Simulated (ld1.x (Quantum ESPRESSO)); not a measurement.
**A TM potential for chlorine, from input to tests**

Task: generate the file, and judge it by its errors in other configurations, its logarithmic derivatives, its ghosts and its cutoff.

Method: ld1.x (Quantum ESPRESSO) 7.5, PBEsol, scalar-relativistic.

## Step 1: Settings

The settings as typed:

* element: chlorine (Cl, Z = 17)
* type: norm-conserving Troullier–Martins (Kleinman–Bylander form)
* frozen core: [Ne]
* valence charge: 7
* reference configuration: 3s2 3p5
* partial waves: 3p (bound): rc 1.50 bohr; 3d channel at -0.1 Ry: rc 1.30 bohr; 3s (bound): rc 0.95 bohr
* local potential: the s channel
* core correction: Bessel-smoothed model core inside 0.45 bohr

The outer shells as boxes (Hund's rule for the drawing; the calculation is spin-unpolarised):

```
[Ne] core
3s [↑↓]
3p [↑↓][↑↓][↑ ]
```

The nodes and maxima of the atom's own shells, from an earlier all-electron run, set the scale for the radii.

All-electron outer shells of the reference configuration (PBEsol, scalar-relativistic, ld1.x):

```
shell  level (eV)  outermost node (bohr)  outermost maximum (bohr)
   2s     -252.19                   0.12                      0.36
   2p     -191.42                      –                      0.30
   3s      -20.62                   0.56                      1.27
   3p       -8.56                   0.53                      1.43
```

## Step 2: Generation

File Cl.in:

```
 &input
   title='Cl', zed=17., rel=1, dft='PBESOL', iswitch=3,
   config='[Ne] 3s2 3p5 3d-2',
   nld=3, rlderiv=1.65, eminld=-4.0, emaxld=5.0, deld=0.02
 /
 &inputp
   pseudotype=2, tm=.true., lloc=0,
   nlcc=.true., new_core_ps=.true., rcore=0.45,
   file_pseudopw='Cl.UPF', file_wfcaegen='ae.wfc', file_wfcncgen='nc.wfc', file_beta='beta', file_chi='chi'
 /
3
3P  2  1   5.00   0.00  1.50  1.50  0.0
3D  3  2  -2.00  -0.10  1.30  1.30  0.0
3S  1  0   2.00   0.00  0.95  0.95  0.0
 &test
   configts(1)='3s2 3p5'
 /
```

Command:

```
$ ld1.x < Cl.in > Cl.out
```

What the program wrote to Cl.out (without the banner and most projector matrices):

```text
     Program LD1 v.7.5
     --------------------------- All-electron run ----------------------------

     Cl
     scalar relativistic calculation

     atomic number is 17.00
     dft =PBESOL   lsd =0 sic =0 latt =0  beta=0.20 tr2=1.0E-14
     Exchange-correlation= PBESOL
                           (   1   4  10   8   0   0   0)
     mesh =1157 r(mesh) = 101.16842 a.u. xmin = -7.00 dx = 0.01250
     1 Ry =  13.60569312 eV, c = 137.03599908

     n l     nl                  e(Ry)          e(Ha)          e(eV)
     1 0     1S 1( 2.00)      -201.8877      -100.9439     -2746.8221
     2 0     2S 1( 2.00)       -18.5357        -9.2678      -252.1910
     2 1     2P 1( 6.00)       -14.0691        -7.0346      -191.4200
     3 0     3S 1( 2.00)        -1.5154        -0.7577       -20.6182
     3 1     3P 1( 5.00)        -0.6293        -0.3146        -8.5614

     final scf error:  6.6E-15 reached in  21 iterations

     Etot =    -921.482478 Ry,    -460.741239 Ha,  -12537.407812 eV

     Ekin =     925.459962 Ry,     462.729981 Ha,   12591.524236 eV
     Encl =   -2198.997510 Ry,   -1099.498755 Ha,  -29918.885304 eV
     Eh   =     406.773187 Ry,     203.386593 Ha,    5534.431147 eV
     Exc  =     -54.718116 Ry,     -27.359058 Ha,    -744.477891 eV

     normalization and overlap integrals

     s(1S/1S) =  1.000000  <r> =   0.0911  <r2> =    0.0112  r(max) =   0.0596
     s(2S/2S) =  1.000000  <r> =   0.4448  <r2> =    0.2351  r(max) =   0.3603
     s(2P/2P) =  1.000000  <r> =   0.4073  <r2> =    0.2067  r(max) =   0.3025
     s(3S/3S) =  1.000000  <r> =   1.5369  <r2> =    2.7512  r(max) =   1.2735
     s(3P/3P) =  1.000000  <r> =   1.8431  <r2> =    4.0978  r(max) =   1.4252

     ------------------------ End of All-electron run ------------------------

     --------------------- Generating NC pseudopotential ---------------------

      Generating local pot.: lloc=0, matching radius rcloc =   0.9500

      Computing core charge for nlcc:

       r > 0.45 : true rho core
      Core charge pseudized with two Bessel functions
      Integrated core pseudo-charge :   8.53

      Wfc   3P  rcut= 1.517  Using Troullier-Martins method

      Wfc   3D  rcut= 1.306  Using Troullier-Martins method

     ------------------- End of pseudopotential generation -------------------

     [... the all-electron block is printed once more ...]


     Computing logarithmic derivative in   1.64552
     Computing logarithmic derivative in   1.64552
     Computing the partial wave expansion
       no projector for channel:   0
     R is outside the sphere for l=    1 j= 0.00
     R is outside the sphere for l=    2 j= 0.00

     ---------------------- Testing the pseudopotential ----------------------

     Cl
     scalar relativistic calculation

     atomic number is 17.00   valence charge is  7.00
     dft =PBESOL   lsd =0 sic =0 latt =0  beta=0.20 tr2=1.0E-14
     mesh =1157 r(mesh) = 101.16842 xmin = -7.00 dx = 0.01250

     n l     nl             e AE (Ry)        e PS (Ry)    De AE-PS (Ry)
     1 0     3S   1( 2.00)       -1.51541       -1.51539       -0.00002
     2 1     3P   1( 5.00)       -0.62925       -0.62926        0.00001

     eps = 9.9E-15  iter = 21

     Etot =    -921.482478 Ry,    -460.741239 Ha,  -12537.407812 eV
     Etotps =   -58.764043 Ry,     -29.382021 Ha,    -799.525529 eV

     Ekin =      11.032469 Ry,       5.516235 Ha,     150.104389 eV
     Encl =     -58.063502 Ry,     -29.031751 Ha,    -789.994191 eV
     Ehrt =      25.289193 Ry,      12.644596 Ha,     344.076999 eV
     Ecxc =     -35.042414 Ry,     -17.521207 Ha,    -476.776325 eV
     (Ecc =     -28.836020 Ry,     -14.418010 Ha,    -392.334032 eV)
     Epseu=      -1.979789 Ry,      -0.989894 Ha,     -26.936401 eV

     ---------------------- End of pseudopotential test ----------------------
```

Wall time 0.78 s (1 thread of Neoverse-V2, shared host). (Generation and the later configuration tests together.)

All-electron and pseudo partial waves u(r) = r·R(r), from the program's wave files:

```
r (bohr)    3p AE   3p PS
   0.075  -0.1337  0.0054
   0.150  -0.2920  0.0216
   0.225  -0.3590  0.0482
   0.300  -0.3377  0.0845
   0.375  -0.2555  0.1297
   0.450  -0.1391  0.1826
   0.525  -0.0082  0.2418
   0.600   0.1237  0.3058
   0.675   0.2483  0.3726
   0.750   0.3609  0.4400
   0.825   0.4595  0.5059
   0.900   0.5432  0.5678
   0.975   0.6123  0.6236
   1.050   0.6674  0.6716
   1.125   0.7095  0.7106
   1.200   0.7398  0.7399
   1.275   0.7600  0.7600
   1.350   0.7713  0.7713
   1.425   0.7751  0.7751
   1.500   0.7726  0.7726
   1.575   0.7648  0.7648
   1.650   0.7527  0.7527
   1.725   0.7372  0.7372
   1.800   0.7191  0.7191
   1.875   0.6988  0.6988
   1.950   0.6770  0.6770
```

## Step 3: Testing the new file in other configurations

File Cl.test.in:

```
 &input
   title='Cl', zed=17., rel=1, dft='PBESOL', iswitch=2,
   config='[Ne] 3s2 3p5 3d-2'
 /
 &test
   file_pseudo='Cl.UPF', nconf=8,
   configts(1)='3s2 3p5',
   configts(2)='3s2 3p4',
   configts(3)='3s2 3p3',
   configts(4)='3s2 3p2',
   configts(5)='3s2 3p1',
   configts(6)='3s1 3p6',
   configts(7)='3s1 3p5',
   configts(8)='3s2 3p4.5'
 /
```

Command:

```
$ ld1.x < Cl.test.in > Cl.test.out
```

Cl.test.out, the pseudopotential blocks:

```text
     ---------------------- Testing the pseudopotential ----------------------

     Cl
     scalar relativistic calculation

     atomic number is 17.00   valence charge is  7.00
     dft =PBESOL   lsd =0 sic =0 latt =0  beta=0.20 tr2=1.0E-14
     mesh =1157 r(mesh) = 101.16842 xmin = -7.00 dx = 0.01250

     n l     nl             e AE (Ry)        e PS (Ry)    De AE-PS (Ry)
     1 0     3S   1( 2.00)       -1.51541       -1.51539       -0.00002
     2 1     3P   1( 5.00)       -0.62925       -0.62926        0.00001

     eps = 9.7E-15  iter = 21

     Etot =    -921.482478 Ry,    -460.741239 Ha,  -12537.407812 eV
     Etotps =   -58.764042 Ry,     -29.382021 Ha,    -799.525529 eV

     Ekin =      11.032469 Ry,       5.516235 Ha,     150.104389 eV
     Encl =     -58.063502 Ry,     -29.031751 Ha,    -789.994191 eV
     Ehrt =      25.289193 Ry,      12.644596 Ha,     344.076999 eV
     Ecxc =     -35.042414 Ry,     -17.521207 Ha,    -476.776325 eV
     (Ecc =     -28.836020 Ry,     -14.418010 Ha,    -392.334032 eV)
     Epseu=      -1.979789 Ry,      -0.989894 Ha,     -26.936401 eV

     ---------------------- End of pseudopotential test ----------------------

     ---------------------- Testing the pseudopotential ----------------------

     Cl
     [...]
     n l     nl             e AE (Ry)        e PS (Ry)    De AE-PS (Ry)
     1 0     3S   1( 2.00)       -2.35258       -2.35112       -0.00146
     2 1     3P   1( 4.00)       -1.42444       -1.42334       -0.00110

     eps = 5.8E-15  iter = 14

     Etot =    -920.465589 Ry,    -460.232794 Ha,  -12523.572332 eV
     Etotps =   -57.747501 Ry,     -28.873750 Ha,    -785.694777 eV
     dEtot_ae =       1.016889 Ry
     dEtot_ps =       1.016542 Ry,   Delta E=       0.000348 Ry

     [...]
     ---------------------- End of pseudopotential test ----------------------

     ---------------------- Testing the pseudopotential ----------------------

     Cl
     [...]
     n l     nl             e AE (Ry)        e PS (Ry)    De AE-PS (Ry)
     1 0     3S   1( 2.00)       -3.29449       -3.29010       -0.00439
     2 1     3P   1( 3.00)       -2.32496       -2.32111       -0.00386

     eps = 4.9E-16  iter = 12

     Etot =    -918.598883 Ry,    -459.299442 Ha,  -12498.174506 eV
     Etotps =   -55.882964 Ry,     -27.941482 Ha,    -760.326464 eV
     dEtot_ae =       2.883595 Ry
     dEtot_ps =       2.881078 Ry,   Delta E=       0.002517 Ry

     [...]
     ---------------------- End of pseudopotential test ----------------------

     ---------------------- Testing the pseudopotential ----------------------

     Cl
     [...]
     n l     nl             e AE (Ry)        e PS (Ry)    De AE-PS (Ry)
     1 0     3S   1( 2.00)       -4.32060       -4.31152       -0.00907  !
     2 1     3P   1( 2.00)       -3.31202       -3.30318       -0.00884  !

     eps = 7.7E-15  iter =  9

     Etot =    -915.787193 Ry,    -457.893597 Ha,  -12459.919519 eV
     Etotps =   -53.077220 Ry,     -26.538610 Ha,    -722.152366 eV
     dEtot_ae =       5.695284 Ry
     dEtot_ps =       5.686823 Ry,   Delta E=       0.008462 Ry

     [...]
     ---------------------- End of pseudopotential test ----------------------

     ---------------------- Testing the pseudopotential ----------------------

     Cl
     [...]
     n l     nl             e AE (Ry)        e PS (Ry)    De AE-PS (Ry)
     1 0     3S   1( 2.00)       -5.41617       -5.40084       -0.01533  !
     2 1     3P   1( 1.00)       -4.37186       -4.35548       -0.01638  !

     eps = 1.2E-16  iter =  9

     Etot =    -911.951001 Ry,    -455.975501 Ha,  -12407.725466 eV
     Etotps =   -49.253166 Ry,     -24.626583 Ha,    -670.123458 eV
     dEtot_ae =       9.531477 Ry
     dEtot_ps =       9.510877 Ry,   Delta E=       0.020600 Ry

     [...]
     ---------------------- End of pseudopotential test ----------------------

     ---------------------- Testing the pseudopotential ----------------------

     Cl
     [...]
     n l     nl             e AE (Ry)        e PS (Ry)    De AE-PS (Ry)
     1 0     3S   1( 1.00)       -1.56365       -1.56413        0.00048
     2 1     3P   1( 6.00)       -0.66919       -0.66893       -0.00026

     eps = 1.5E-15  iter = 24

     Etot =    -920.592127 Ry,    -460.296064 Ha,  -12525.293977 eV
     Etotps =   -57.873330 Ry,     -28.936665 Ha,    -787.406764 eV
     dEtot_ae =       0.890351 Ry
     dEtot_ps =       0.890713 Ry,   Delta E=      -0.000362 Ry

     [...]
     ---------------------- End of pseudopotential test ----------------------

     ---------------------- Testing the pseudopotential ----------------------

     Cl
     [...]
     n l     nl             e AE (Ry)        e PS (Ry)    De AE-PS (Ry)
     1 0     3S   1( 1.00)       -2.39960       -2.39890       -0.00070
     2 1     3P   1( 5.00)       -1.46547       -1.46419       -0.00129

     eps = 1.4E-15  iter = 16

     Etot =    -919.534429 Ry,    -459.767215 Ha,  -12510.903260 eV
     Etotps =   -56.816231 Ry,     -28.408115 Ha,    -773.024198 eV
     dEtot_ae =       1.948049 Ry
     dEtot_ps =       1.947812 Ry,   Delta E=       0.000237 Ry

     [...]
     ---------------------- End of pseudopotential test ----------------------

     ---------------------- Testing the pseudopotential ----------------------

     Cl
     [...]
     n l     nl             e AE (Ry)        e PS (Ry)    De AE-PS (Ry)
     1 0     3S   1( 2.00)       -1.91910       -1.91852       -0.00058
     2 1     3P   1( 4.50)       -1.01205       -1.01167       -0.00038

     eps = 9.6E-15  iter = 17

     Etot =    -921.073510 Ry,    -460.536755 Ha,  -12531.843527 eV
     Etotps =   -58.355123 Ry,     -29.177561 Ha,    -793.961889 eV
     dEtot_ae =       0.408967 Ry
     dEtot_ps =       0.408920 Ry,   Delta E=       0.000047 Ry

     [...]
     ---------------------- End of pseudopotential test ----------------------
```

Excitation and ionisation energies from 3s2 3p5, with the error of the potential.

```csv
valence configuration,charge,ΔE all-electron (eV),error AE − PS (meV)
3s2 3p4,+1,13.835,+4.7
3s2 3p3,+2,39.233,+34
3s2 3p2,+3,77.488,+115
3s2 3p1,+4,129.682,+280
3s1 3p6,0,12.114,-4.9
3s1 3p5,+1,26.505,+3.2
3s2 3p4.5,+0.5,5.564,+0.6
```

## Step 4: Scattering by logarithmic derivatives

Taken from the files of the generation run. The phase is arctan(r·u′/u) with u = r·R, unwrapped, with energies in Ry. A pole is an energy at which the radial function vanishes at the test radius. The pseudo phase is shifted by a multiple of π to meet the all-electron one at the reference energy. Levels narrower than the energy grid can be missing from the poles. The last column is the largest difference on the grid between −1 and +1 Ry.

| channel | radius (bohr) | reference (Ry) | poles AE | poles PS | window around the reference with phases within 0.05 rad (Ry) | largest difference near zero (rad) |
| --- | --- | --- | --- | --- | --- | --- |
| s | 1.65 | -1.52 | 1.78 | 1.54 | below 3.2 | 0.011 |
| p | 1.65 | -0.63 | 3.08 | 2.90 | the whole range | 0.005 |
| d | 1.65 | -0.10 | 4.24 | 4.31 | the whole range | 0.001 |

Phases (rad) along the scan:

```
E (Ry)    s AE    s PS    d AE    d PS
 -4.00   1.033   1.028   1.273   1.273
 -3.52   0.922   0.917   1.254   1.254
 -3.04   0.742   0.736   1.232   1.232
 -2.56   0.423   0.417   1.204   1.204
 -2.08  -0.102  -0.105   1.169   1.170
 -1.60  -0.659  -0.660   1.124   1.124
 -1.12  -1.020  -1.021   1.061   1.061
 -0.64  -1.224  -1.227   0.969   0.969
 -0.16  -1.347  -1.352   0.823   0.823
  0.32  -1.429  -1.437   0.571   0.571
  0.80  -1.488  -1.499   0.121   0.123
  1.28  -1.533  -1.548  -0.480  -0.476
  1.76  -1.569  -1.589  -0.935  -0.930
  2.24  -1.601  -1.627  -1.192  -1.187
  2.72  -1.628  -1.664  -1.343  -1.337
  3.20  -1.653  -1.703  -1.440  -1.434
  3.68  -1.678  -1.749  -1.509  -1.503
  4.16  -1.702  -1.810  -1.563  -1.556
  4.64  -1.726  -1.902  -1.608  -1.600
```

## Step 5: Plane-wave convergence, by spherical Bessel functions

This step uses the generator's waves and projectors in a separate script. Basis: spherical Bessel functions vanishing at 20 bohr, q² up to the cutoff; potential fixed at the reference.

All-electron valence levels (Ry): 3p -0.6292, 3s -1.5154. The lowest levels of each channel (Ry) by cutoff; the last column sums, over occupied levels, occupation times the distance from the level at 400 Ry. A positive value at high cutoff is not a bound level.

```
cutoff (Ry)     p #1    d #1     s #1    f #1  Σ f·Δε (mRy)
          8  -0.5702  0.0753  -1.1976  0.1192         930.8
         21  -0.6271  0.0751  -1.3638  0.1192         313.9
         50  -0.6292  0.0750  -1.4333  0.1192         164.1
         90  -0.6293  0.0750  -1.5090  0.1192          12.6
        140  -0.6293  0.0750  -1.5123  0.1192           5.9
        180  -0.6293  0.0750  -1.5142  0.1192           2.1
        260  -0.6293  0.0750  -1.5149  0.1192           0.8
        350  -0.6293  0.0750  -1.5151  0.1192           0.3
        400  -0.6293  0.0750  -1.5153  0.1192           0.0
```

The sum stays within 10 mRy from 140 Ry and within 1 mRy from 260 Ry. The sum leaves out empty levels, which can need more. Ghost test: no level below the all-electron spectrum of its channel (p, d, s, f tested).

## Step 6: Results

```
                                                quantity                  value
               cutoffs for 10 and 1 mRy, occupied levels      140 Ry and 260 Ry
                                            bound ghosts             none found
                            largest test error (AE − PS)  +280 meV, for 3s2 3p1
largest phase difference near zero energy, channels read              0.011 rad
```

By total energies transferability is fair for so large an energy: the largest error is 280 meV on 129.7 eV, for 3s2 3p1. That test lies far up in energy; among those under 40 eV, nearer to bonding, the largest error is 34 meV. The potential is very hard: the looser tolerance needs 140 Ry. The slowest occupied level is 3s: taken alone it needs 230 Ry to come within 1 mRy, against 35 Ry for 3p. It is free of bound ghosts as far as tested. Near zero energy the phases of the channels with partial waves agree within 0.011 rad. These are tests on the free atom; a crystal test is still owed.
